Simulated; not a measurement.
# Mg2C: from a guess to a relaxed structure, part 2 of 3

The task: take a trial cell of Mg2C to zero force and stress.

DFT PBE, scalar-relativistic, plane waves, PAW. Earlier steps stand in the parts before.

## Step 4: Coarse relaxation

The input, input.yaml:

```yaml
crystal:
  lattice:
    - [1.56797545, 0.90527105, 5.11447054]
    - [-1.56797545, 0.90527105, 5.11447054]
    - [0.0, -1.81054209, 5.11447054]
  atoms:
    - { symbol: Mg, position: [0.25, 0.25, 0.25] }
    - { symbol: Mg, position: [0.75, 0.75, 0.75] }
    - { symbol: C, position: [0.0, 0.0, 0.0] }
basis:
  ecutwfc: 420
kpoints:
  mp_grid: { grid: [6, 6, 6] }
hamiltonian:
  xc: pbe
scf:
  occupations: { method: gaussian, width: 0.1 }
  lower_state_search: "off"
output:
  forces: true
  stress: true
  eigenvalues: true
relax:
  adjacent_minimum: "off"
  f_tol: 0.04
  max_steps: 70
  cell: { stress_tol: 0.4 }
```

The run is started by

```console
> dft run input.yaml --threads 1 --pin off --max-ram 2560MiB --backend cpu --events-out ev --progress --plain --runs-dir out
```

The program printed:

```text
Warning: RAYON_NUM_THREADS=1 ignored (pool sized by the plan → 1); use --threads N
basis.fft_grid_basis auto: the FFT boxes are laid along the combinations [[1, 0, -1], [0, 1, -1], [0, 0, 1]] of the cell's own vectors, 3.136, 3.136 and 5.425 Å long. The dense box has 24×24×40 points. Along the cell's own vectors, as sized, it would have 40×40×40, 2.78 times as many. Of the 12 symmetry operations that the crystal satisfies within crystal.symmetry.tolerance (time reversal apart; of a slab, those that keep its plane) the dense box along the cell's own vectors carries 12, and the one as laid loses 8 of those. basis.fft_grid_basis: typed keeps the cell's own vectors: state it where this run's energies or levels are differenced outside the engine with another run's, or held beside a run that keeps those vectors.
Engine: dft, aarch64-unknown-linux-gnu
Pseudopotentials: kind: paw
Pseudopotential: Mg, paw, valence charge 10, recommended cutoff 420 eV (normal), Mg.paw
Pseudopotential: C, paw, valence charge 4, recommended cutoff 420 eV (normal), C.paw
Functional definition: PBE
  parameter kappa = 0.804
  parameter beta = 0.06672455060314922
  exchange = pbe_x(kappa = kappa, mu = beta*pi^2/3)
  correlation = pbe_c(beta = beta)
Crystal: 3 atoms, lattice volume = 43.558 Å³
Basis set: ecut = 420 eV, 845 PW (Γ), FFT grids on a1−a3, a2−a3, a3, exchange–correlation on 48×48×80 points (8 copies of the dense FFT grid, shifted against one another)
Bands: 16, of which v1, the nominal top of the filled ones, is band 12 counted from 1 (11 counted from 0)
Symmetry: 12 space group operations
Space group: R-3m (ITA 166), of the structure as read, at distance tolerance 3.5e-5 Å
k-points: 32 of 216
Non-local potential: Mg, projectors of the file, l = 0: 3, l = 1: 2, l = 2: 1
Non-local potential: C, projectors of the file, l = 0: 2, l = 1: 2, l = 2: 1
PAW form: soft (Blöchl's): semilocal exchange-correlation on the pseudo side does not see the compensation charge
PAW one-centre angular grid: Mg, 110 points (default); XC on 64 Gauss nodes
PAW one-centre angular grid: C, 110 points (default); XC on 64 Gauss nodes
Initial density: superposition of atomic densities (neutral atoms: chi_scale 0, normalization atom), corrected by the library's trained network
Initial wavefunctions: pseudopotential atomic-orbital guess
Functional: x = pbe(κ = 0.804, μ = 0.2195149727645171), c = pbe(β = 0.06672455060314922)
SCF iter   1: F=—  HF=-4096.432877 eV  |F-HF|=—  |Δ(HF+E_count)|=         —  Δρ=3.71e-3  dr2=6.86e-3  ethr=1.77e-3  ⟨swp⟩=5.1  Hψ=2447  notcnv=0
preconditioner: auto → Kerker (q_TF=auto, 2.470 Å⁻¹)  [metal: Δε(μ)=0.048 eV  Ē_g=8.547 eV  σ=0.100 eV  W_gap=0.26  n_scr=16 (ndim 8)  ℏωp=15.9 eV  f_vac=0.000  D(μ)=1.93/eV (n_scr^D=16)]
SCF iter   2: F=—  HF=-4096.431212 eV  |F-HF|=—  |Δ(HF+E_count)|=   1.66e-3  Δρ=2.09e-3  dr2=2.20e-3  ethr=2.86e-5  ⟨swp⟩=1.6  Hψ=876  notcnv=0  defer=1
SCF iter   3: F=—  HF=-4096.430773 eV  |F-HF|=—  |Δ(HF+E_count)|=   4.39e-4  Δρ=8.08e-4  dr2=4.23e-4  ethr=9.18e-6  ⟨swp⟩=1.6  Hψ=585  notcnv=0  defer=1
SCF iter   4: F=—  HF=-4096.430699 eV  |F-HF|=—  |Δ(HF+E_count)|=   7.40e-5  Δρ=3.12e-4  dr2=3.12e-5  ethr=1.76e-6  ⟨swp⟩=1.9  Hψ=602  notcnv=0  defer=1
SCF iter   5: F=—  HF=-4096.430694 eV  |F-HF|=—  |Δ(HF+E_count)|=   5.08e-6  Δρ=8.43e-5  dr2=2.01e-6  ethr=1.30e-7  ⟨swp⟩=2.0  Hψ=845  notcnv=0  defer=1
SCF iter   6: F=—  HF=-4096.430693 eV  |F-HF|=—  |Δ(HF+E_count)|=   1.30e-6  Δρ=2.68e-5  dr2=2.49e-7  ethr=8.38e-9  ⟨swp⟩=2.0  Hψ=764  notcnv=0  defer=1
SCF iter   7: F=-4096.430693 eV  HF=-4096.430693 eV  |F-HF|=9.28e-9  |Δ(HF+E_count)|=   1.87e-8  Δρ=7.32e-6  dr2=1.80e-8  ethr=4.17e-10  ⟨swp⟩=4.6  Hψ=1652  notcnv=0
SCF 1 converged in 7 iterations: F = -4096.430693 eV  dr2 = 1.80e-8
relax step   1: F+E_penalty+E_count = -4096.43069284 eV  Δ(F+E_penalty+E_count) = +0.000e0 eV  max|allowed force component| = 9.210e-1 eV/Å  Δτ_max = 0.0000 Å  P = +6.493 GPa  Ω = 43.558 Å³  (7 SCF iters, dr2 threshold 1.00e-7 eV, accepted)
Crystal: 3 atoms, lattice volume = 48.512 Å³
Basis set: ecut = 420 eV, 965 PW (Γ), FFT grids on a1−a3, a2−a3, a3, exchange–correlation on 48×48×80 points (8 copies of the dense FFT grid, shifted against one another)
Initial density: handed on by an earlier stage of this run
Initial wavefunctions: those handed on with the density
iter 1 solved again at ethr=2.98e-3 eV; its pass at ethr=3.10e-3 eV (dr2=7.16e-1 eV) is discarded
SCF iter   1: F=—  HF=-4097.004541 eV  |F-HF|=—  |Δ(HF+E_count)|=         —  Δρ=2.19e-2  dr2=7.15e-1  ethr=2.98e-3  ⟨swp⟩=1.0  Hψ=3432  notcnv=0
preconditioner: auto → none  [insulator: Δε(μ)=0.231 eV  Ē_g=8.576 eV  σ=0.100 eV  W_gap=0.88  n_scr=16 (ndim 8)  ℏωp=15.1 eV  f_vac=0.000  D(μ)=0.87/eV (n_scr^D=2)  ε∞_Penn≈4.1]
SCF iter   2: F=—  HF=-4096.858676 eV  |F-HF|=—  |Δ(HF+E_count)|=   1.46e-1  Δρ=5.30e-3  dr2=3.74e-2  ethr=2.98e-3  ⟨swp⟩=2.1  Hψ=688  notcnv=0
SCF iter   3: F=—  HF=-4096.854110 eV  |F-HF|=—  |Δ(HF+E_count)|=   4.57e-3  Δρ=3.24e-3  dr2=3.98e-3  ethr=1.56e-4  ⟨swp⟩=1.1  Hψ=762  notcnv=0  defer=1
SCF iter   4: F=—  HF=-4096.854741 eV  |F-HF|=—  |Δ(HF+E_count)|=   6.31e-4  Δρ=1.01e-3  dr2=1.88e-3  ethr=1.66e-5  ⟨swp⟩=2.0  Hψ=601  notcnv=0  defer=1
SCF iter   5: F=—  HF=-4096.854503 eV  |F-HF|=—  |Δ(HF+E_count)|=   2.38e-4  Δρ=4.09e-4  dr2=3.18e-4  ethr=7.84e-6  ⟨swp⟩=1.0  Hψ=507  notcnv=0  defer=1
SCF iter   6: F=—  HF=-4096.854455 eV  |F-HF|=—  |Δ(HF+E_count)|=   4.72e-5  Δρ=7.24e-5  dr2=9.22e-6  ethr=1.32e-6  ⟨swp⟩=1.0  Hψ=507  notcnv=0  defer=1
SCF iter   7: F=—  HF=-4096.854443 eV  |F-HF|=—  |Δ(HF+E_count)|=   1.26e-5  Δρ=1.56e-5  dr2=2.19e-7  ethr=1.25e-9  ⟨swp⟩=4.8  Hψ=2116  notcnv=0
SCF iter   8: F=-4096.854443 eV  HF=-4096.854443 eV  |F-HF|=2.61e-8  |Δ(HF+E_count)|=   9.98e-9  Δρ=5.16e-6  dr2=3.13e-8  ethr=9.11e-10  ⟨swp⟩=2.8  Hψ=1625  notcnv=0
SCF 2 converged in 8 iterations: F = -4096.854443 eV  dr2 = 3.13e-8
relax step   2: F+E_penalty+E_count = -4096.85444285 eV  Δ(F+E_penalty+E_count) = -4.238e-1 eV  max|allowed force component| = 6.938e-1 eV/Å  Δτ_max = 0.1448 Å  P = +1.862 GPa  Ω = 48.512 Å³  energy of the carried Pulay correction = -3.362e-3 eV  (8 SCF iters, dr2 threshold 3.00e-7 eV, accepted)
Crystal: 3 atoms, lattice volume = 51.932 Å³
Basis set: ecut = 420 eV, 1007 PW (Γ), FFT grids on a1−a3, a2−a3, a3, exchange–correlation on 48×48×80 points (8 copies of the dense FFT grid, shifted against one another)
iter 1 solved again at ethr=1.01e-3 eV; its pass at ethr=3.10e-3 eV (dr2=2.42e-1 eV) is discarded
SCF iter   1: F=—  HF=-4097.080284 eV  |F-HF|=—  |Δ(HF+E_count)|=         —  Δρ=1.41e-2  dr2=2.42e-1  ethr=1.01e-3  ⟨swp⟩=1.0  Hψ=3357  notcnv=0
preconditioner: auto → Kerker (q_TF=auto, 2.399 Å⁻¹)  [metal: Δε(μ)=0.086 eV  Ē_g=8.339 eV  σ=0.100 eV  W_gap=0.41  n_scr=14 (ndim 8)  ℏωp=14.6 eV  f_vac=0.000  D(μ)=2.32/eV (n_scr^D=22)]
SCF iter   2: F=—  HF=-4097.050819 eV  |F-HF|=—  |Δ(HF+E_count)|=   2.95e-2  Δρ=5.39e-3  dr2=1.92e-2  ethr=1.01e-3  ⟨swp⟩=2.0  Hψ=626  notcnv=0
SCF iter   3: F=—  HF=-4097.048812 eV  |F-HF|=—  |Δ(HF+E_count)|=   2.01e-3  Δρ=2.50e-3  dr2=5.60e-3  ethr=8.00e-5  ⟨swp⟩=1.0  Hψ=545  notcnv=0
SCF iter   4: F=—  HF=-4097.047832 eV  |F-HF|=—  |Δ(HF+E_count)|=   9.80e-4  Δρ=4.12e-4  dr2=1.87e-4  ethr=2.34e-5  ⟨swp⟩=2.0  Hψ=597  notcnv=0
SCF iter   5: F=—  HF=-4097.047816 eV  |F-HF|=—  |Δ(HF+E_count)|=   1.61e-5  Δρ=1.71e-4  dr2=1.58e-5  ethr=7.78e-7  ⟨swp⟩=2.8  Hψ=888  notcnv=0
SCF iter   6: F=—  HF=-4097.047814 eV  |F-HF|=—  |Δ(HF+E_count)|=   2.77e-6  Δρ=4.87e-5  dr2=1.17e-6  ethr=6.59e-8  ⟨swp⟩=3.0  Hψ=998  notcnv=0
SCF iter   7: F=-4097.047814 eV  HF=-4097.047814 eV  |F-HF|=1.26e-8  |Δ(HF+E_count)|=   6.17e-7  Δρ=1.09e-5  dr2=7.71e-8  ethr=1.25e-9  ⟨swp⟩=5.3  Hψ=2300  notcnv=0
SCF 3 converged in 7 iterations: F = -4097.047814 eV  dr2 = 7.71e-8
relax step   3: F+E_penalty+E_count = -4097.04781417 eV  Δ(F+E_penalty+E_count) = -1.934e-1 eV  max|allowed force component| = 9.392e-3 eV/Å  Δτ_max = 0.1224 Å  P = +0.075 GPa  Ω = 51.932 Å³  energy of the carried Pulay correction = -5.480e-3 eV  (7 SCF iters, dr2 threshold 3.00e-7 eV, accepted)
[... from here on, the SCF cycles and remarks between the steps are left out ...]
relax step   4: F+E_penalty+E_count = -4097.09489165 eV  Δ(F+E_penalty+E_count) = -4.708e-2 eV  max|allowed force component| = 3.171e-2 eV/Å  Δτ_max = 0.0018 Å  P = -0.483 GPa  Ω = 51.400 Å³  energy of the carried Pulay correction = -5.161e-3 eV  (7 SCF iters, dr2 threshold 3.00e-7 eV, accepted)
relax step   5: F+E_penalty+E_count = -4097.14396157 eV  Δ(F+E_penalty+E_count) = -4.907e-2 eV  max|allowed force component| = 9.359e-2 eV/Å  Δτ_max = 0.0046 Å  P = -1.059 GPa  Ω = 50.493 Å³  energy of the carried Pulay correction = -4.608e-3 eV  (6 SCF iters, dr2 threshold 3.00e-7 eV, accepted)
relax step   6: F+E_penalty+E_count = -4097.19746650 eV  Δ(F+E_penalty+E_count) = -5.350e-2 eV  max|allowed force component| = 1.744e-3 eV/Å  Δτ_max = 0.0360 Å  P = -0.778 GPa  Ω = 48.408 Å³  energy of the carried Pulay correction = -3.295e-3 eV  (6 SCF iters, dr2 threshold 3.00e-7 eV, accepted)
relax step   7: F+E_penalty+E_count = -4097.27321428 eV  Δ(F+E_penalty+E_count) = -7.575e-2 eV  max|allowed force component| = 6.949e-2 eV/Å  Δτ_max = 0.0233 Å  P = -0.630 GPa  Ω = 46.603 Å³  energy of the carried Pulay correction = -2.110e-3 eV  (7 SCF iters, dr2 threshold 3.00e-7 eV, accepted)
relax step   8: F+E_penalty+E_count = -4097.37386029 eV  Δ(F+E_penalty+E_count) = -1.006e-1 eV  max|allowed force component| = 1.850e-1 eV/Å  Δτ_max = 0.0275 Å  P = -0.390 GPa  Ω = 44.636 Å³  energy of the carried Pulay correction = -7.633e-4 eV  (6 SCF iters, dr2 threshold 3.00e-7 eV, accepted)
relax step   9: F+E_penalty+E_count = -4097.48384960 eV  Δ(F+E_penalty+E_count) = -1.100e-1 eV  max|allowed force component| = 3.637e-1 eV/Å  Δτ_max = 0.0335 Å  P = +0.214 GPa  Ω = 42.592 Å³  energy of the carried Pulay correction = +7.005e-4 eV  (6 SCF iters, dr2 threshold 3.00e-7 eV, accepted)
relax step  10: F+E_penalty+E_count = -4097.60033597 eV  Δ(F+E_penalty+E_count) = -1.165e-1 eV  max|allowed force component| = 4.192e-1 eV/Å  Δτ_max = 0.0480 Å  P = +1.251 GPa  Ω = 40.563 Å³  energy of the carried Pulay correction = +2.224e-3 eV  (6 SCF iters, dr2 threshold 3.00e-7 eV, accepted)
relax step  11: F+E_penalty+E_count = -4097.67483634 eV  Δ(F+E_penalty+E_count) = -7.450e-2 eV  max|allowed force component| = 2.906e-2 eV/Å  Δτ_max = 0.0937 Å  P = +1.588 GPa  Ω = 39.303 Å³  energy of the carried Pulay correction = +3.209e-3 eV  (6 SCF iters, dr2 threshold 3.00e-7 eV, accepted)
relax step  12: F+E_penalty+E_count = -4097.67779328 eV  Δ(F+E_penalty+E_count) = -2.957e-3 eV  max|allowed force component| = 2.148e-3 eV/Å  Δτ_max = 0.0054 Å  P = -0.080 GPa  Ω = 39.938 Å³  energy of the carried Pulay correction = +2.709e-3 eV  (6 SCF iters, dr2 threshold 3.00e-7 eV, accepted)
relax step  13: F+E_penalty+E_count = -4097.75337325 eV  Δ(F+E_penalty+E_count) = -7.558e-2 eV  max|allowed force component| = 4.462e-4 eV/Å  Δτ_max = 0.0000 Å  P = +1.775 GPa  Ω = 39.938 Å³  stress off target by 2.58e0 GPa  SCF on the basis re-selected at this cell (its energy is not comparable with the rows above)  (6 SCF iters)
relax step  14: F+E_penalty+E_count = -4097.76098761 eV  Δ(F+E_penalty+E_count) = -7.614e-3 eV  max|allowed force component| = 8.278e-4 eV/Å  Δτ_max = 0.0044 Å  P = +0.123 GPa  Ω = 40.607 Å³  energy of the carried Pulay correction = -5.983e-4 eV  (6 SCF iters, dr2 threshold 3.00e-7 eV, accepted)
iter 1 solved again at ethr=7.38e-8 eV; its pass at ethr=3.10e-3 eV (dr2=1.77e-5 eV) is discarded
SCF iter   1: F=—  HF=-4097.761700 eV  |F-HF|=—  |Δ(HF+E_count)|=         —  Δρ=9.88e-5  dr2=3.87e-7  ethr=7.38e-8  ⟨swp⟩=2.9  Hψ=3609  notcnv=0
preconditioner: auto → none  [insulator: Δε(μ)=0.732 eV  Ē_g=9.387 eV  σ=0.100 eV  W_gap=1.00  n_scr=14 (ndim 8)  ℏωp=16.5 eV  f_vac=0.000  D(μ)=0.00/eV (n_scr^D=0)  ε∞_Penn≈4.1]
SCF iter   2: F=—  HF=-4097.761741 eV  |F-HF|=—  |Δ(HF+E_count)|=   4.09e-5  Δρ=4.91e-5  dr2=7.34e-8  ethr=1.61e-9  ⟨swp⟩=2.0  Hψ=640  notcnv=0
iter 3 did not close the SCF: its close was put off for the readings that it lacked (scf_convergence_deferred on its scf_iter line)
SCF iter   3: F=-4097.761744 eV  HF=-4097.761744 eV  |F-HF|=3.49e-8  |Δ(HF+E_count)|=   3.21e-6  Δρ=5.43e-6  dr2=9.60e-10  ethr=3.06e-10  ⟨swp⟩=2.0  Hψ=640  notcnv=0
iter 4 did not close the SCF: its close was put off for the readings that it lacked (scf_convergence_deferred on its scf_iter line)
SCF iter   4: F=-4097.761744 eV  HF=-4097.761744 eV  |F-HF|=2.27e-11  |Δ(HF+E_count)|=   3.51e-8  Δρ=2.89e-7  dr2=8.57e-12  ethr=4.00e-12  ⟨swp⟩=2.0  Hψ=640  notcnv=0
iter 5 did not close the SCF: its close was put off for the readings that it lacked (scf_convergence_deferred on its scf_iter line)
SCF iter   5: F=-4097.761744 eV  HF=-4097.761744 eV  |F-HF|=0.00e0  |Δ(HF+E_count)|=  2.64e-11  Δρ=2.40e-8  dr2=6.29e-14  ethr=1.00e-12  ⟨swp⟩=1.0  Hψ=512  notcnv=0
iter 6 did not close the SCF: its close was put off for the readings that it lacked (scf_convergence_deferred on its scf_iter line)
SCF iter   6: F=-4097.761744 eV  HF=-4097.761744 eV  |F-HF|=9.09e-13  |Δ(HF+E_count)|=  1.82e-12  Δρ=6.59e-9  dr2=2.49e-15  ethr=1.00e-12  ⟨swp⟩=1.0  Hψ=512  notcnv=0
SCF iter   7: F=-4097.761744 eV  HF=-4097.761744 eV  |F-HF|=9.09e-13  |Δ(HF+E_count)|=  9.09e-13  Δρ=8.76e-10  dr2=9.63e-17  ethr=1.00e-12  ⟨swp⟩=1.0  Hψ=1152  notcnv=0
SCF 15 converged in 7 iterations: F = -4097.761744 eV  dr2 = 9.63e-17
relax step  15: F+E_penalty+E_count = -4097.76174414 eV  Δ(F+E_penalty+E_count) = -7.565e-4 eV  max|allowed force component| = 8.235e-4 eV/Å  Δτ_max = 0.0000 Å  P = +0.146 GPa  Ω = 40.607 Å³  stress off target by 3.17e-1 GPa  SCF on the basis re-selected at this cell (its energy is not comparable with the rows above)  (7 SCF iters)
basis re-selected at this cell: Δ(F+E_penalty+E_count) = -7.565e-4 eV, ΔP = +0.023 GPa vs the last step (what re-selecting the basis moved, of the pressure what is left beyond the Pulay correction that the steps carried, after the strain that the cell walked since its last selection, with what the two solves' SCF thresholds leave and, on support functions, any second-order correction that the steps lacked; it is no measure of the basis error at this ecutwfc). This SCF's stress stands 3.17e-1 GPa from its target on what of the cell is left free (relax.cell.stress_tol is 4.00e-1 GPa) and its largest allowed force component is 8.24e-4 eV/Å (relax.f_tol is 4.00e-2 eV/Å): within both
SCF converged after 7 iterations
Free energy (F): -4097.761744 eV
Harris-Foulkes:  -4097.761744 eV  (|F-HF|=9.09e-13)
Internal energy: -4097.761744 eV  (E = F + TS)
E sigma→0 (E₀):  -4097.761744 eV
Fermi energy:    7.934471 eV
--- Per-component energies (eV) ---
  E_band       = -644.824749
  E_kinetic    = 238.531847
  E_local      = -3095.248648  (includes V_loc(G=0)·N_el)
  E_nonlocal   = 216.667154
  E_hartree    = 1094.748664
  E_xc         = -106.838386
  E_vxc        = -135.501615  (∫ρ·V_xc dr)
  E_paw        = -681.889448  (= ΣΔE_a)
  E_vpaw       = -58.770804  (= ΣTr[D̂ρ^β])
  E_aug_tail   = -0.000011  (compensation charges beyond the density's cutoff)
  E_ewald      = -1763.732916
  E_smearing   = -0.000000  (= −TS)
  E_closure    = -0.000000  (closes the sum)
  Σ components = -4097.761744   (vs F -4097.761744, Δ=0.00e0)
--- Forces (eV/Å), atoms counted from 1 ---
  atom   1  Mg     0.00000000    -0.00000000    -0.00082354
  atom   2  Mg    -0.00000000     0.00000000     0.00082354
  atom   3  C      0.00000000     0.00000000     0.00000000
  max |Σ_I F_I| component: 2.78e-17 eV/Å
--- Stress (GPa, compression-positive) ---
        0.060688      -0.000000       0.000000
       -0.000000       0.060688       0.000000
        0.000000       0.000000       0.317286
  P = ⅓ Tr σ = 0.1462 GPa (1.462 kbar)
--- Band table (eV; the first three rows and the last of 32) ---
  k-point 0: bands = ["-67.1179", "-67.0925", "-33.8955", "-33.8955", "-33.8945", "-33.8248", "-33.8248", "-33.8243", "-3.0578", "7.5615", "7.5615", "7.5715", "8.9388", "14.0464", "14.0464", "14.0922"]
  k-point 1: bands = ["-67.1161", "-67.0941", "-33.8917", "-33.8909", "-33.8901", "-33.8306", "-33.8297", "-33.8293", "-2.7727", "5.8594", "7.4411", "7.4482", "10.1846", "13.8360", "14.2348", "14.2666"]
  k-point 2: bands = ["-67.1114", "-67.0987", "-33.8809", "-33.8784", "-33.8776", "-33.8457", "-33.8430", "-33.8425", "-2.0538", "3.8378", "7.2343", "7.2392", "10.8266", "13.5154", "13.5350", "13.5839"]
  k-point 31: bands = ["-67.1050", "-67.1050", "-33.8645", "-33.8631", "-33.8613", "-33.8613", "-33.8605", "-33.8605", "-1.5429", "2.8803", "7.1370", "7.1370", "10.8647", "13.0989", "13.0989", "13.3814"]
--- Relaxed structure (13 steps of the walk, 13 accepted, 2 SCFs on fresh bases) ---
  F+E_penalty+E_count = -4097.76174414 eV   max|allowed force component| = 8.235e-4 eV/Å   (the final SCF, on the basis selected at the relaxed cell)
  cell:  # Å, volume = 40.6067 Å³
    - [1.9305812912744267, 1.1146216292346394, 3.1450752661605557]
    - [-1.9305812912744267, 1.1146216292346394, 3.1450752661605557]
    - [6.774230313615428e-33, -2.2292432553945964, 3.1450752672502302]
  atoms:
    - { symbol: Mg, position: [0.24998086625752927, 0.24998086625752927, 0.24998086625752927] }
    - { symbol: Mg, position: [0.7500191337424709, 0.7500191337424709, 0.750019133742471] }
    - { symbol: C, position: [1.0834900159385037e-18, 1.0834900159384998e-18, 1.0834900180383495e-18] }
```

Run time: 17 s. Hardware: 1 thread of Arm Neoverse V2, shared host; peak memory 0.29 GiB.

Relaxation path:

```
step  energy from step 1 (eV/cell)  largest force component (eV/Å)  pressure (GPa)  volume (Å³)
   1                        0.0000                          0.9210            6.49        43.56
   2                       -0.4237                          0.6938            1.86        48.51
   3                       -0.6171                          0.0094            0.08        51.93
   4                       -0.6642                          0.0317           -0.48        51.40
   5                       -0.7133                          0.0936           -1.06        50.49
   6                       -0.7668                          0.0017           -0.78        48.41
   7                       -0.8425                          0.0695           -0.63        46.60
   8                       -0.9432                          0.1850           -0.39        44.64
   9                       -1.0532                          0.3637            0.21        42.59
  10                       -1.1696                          0.4192            1.25        40.56
  11                       -1.2441                          0.0291            1.59        39.30
  12                       -1.2471                          0.0021           -0.08        39.94
  13                       -1.3227                          0.0004            1.78        39.94
  14                       -1.3303                          0.0008            0.12        40.61
  15                       -1.3311                          0.0008            0.15        40.61
```

Step 1 is the start. Steps 13, 15 each repeat the geometry before them on a plane-wave basis chosen anew, so the energy can jump there without any move.

Lengths and angles in the start's conventional setting:

|  | before | after | change |
| --- | --- | --- | --- |
| a (Å) | 3.136 | 3.861 | +23.1 % |
| b (Å) | 3.136 | 3.861 | +23.1 % |
| c (Å) | 15.343 | 9.435 | -38.5 % |
| volume (Å³/atom) | 14.52 | 13.54 | -6.8 % |
| shortest distance (Å) | 2.217 | 2.359 | +6.4 % |
| space group (0.01 Å) | R-3m | R-3m | same |

Forces and stress were held to the start's 12 operations: a distortion of lower symmetry was not tested.

(Part 2 of 3 ends here.)
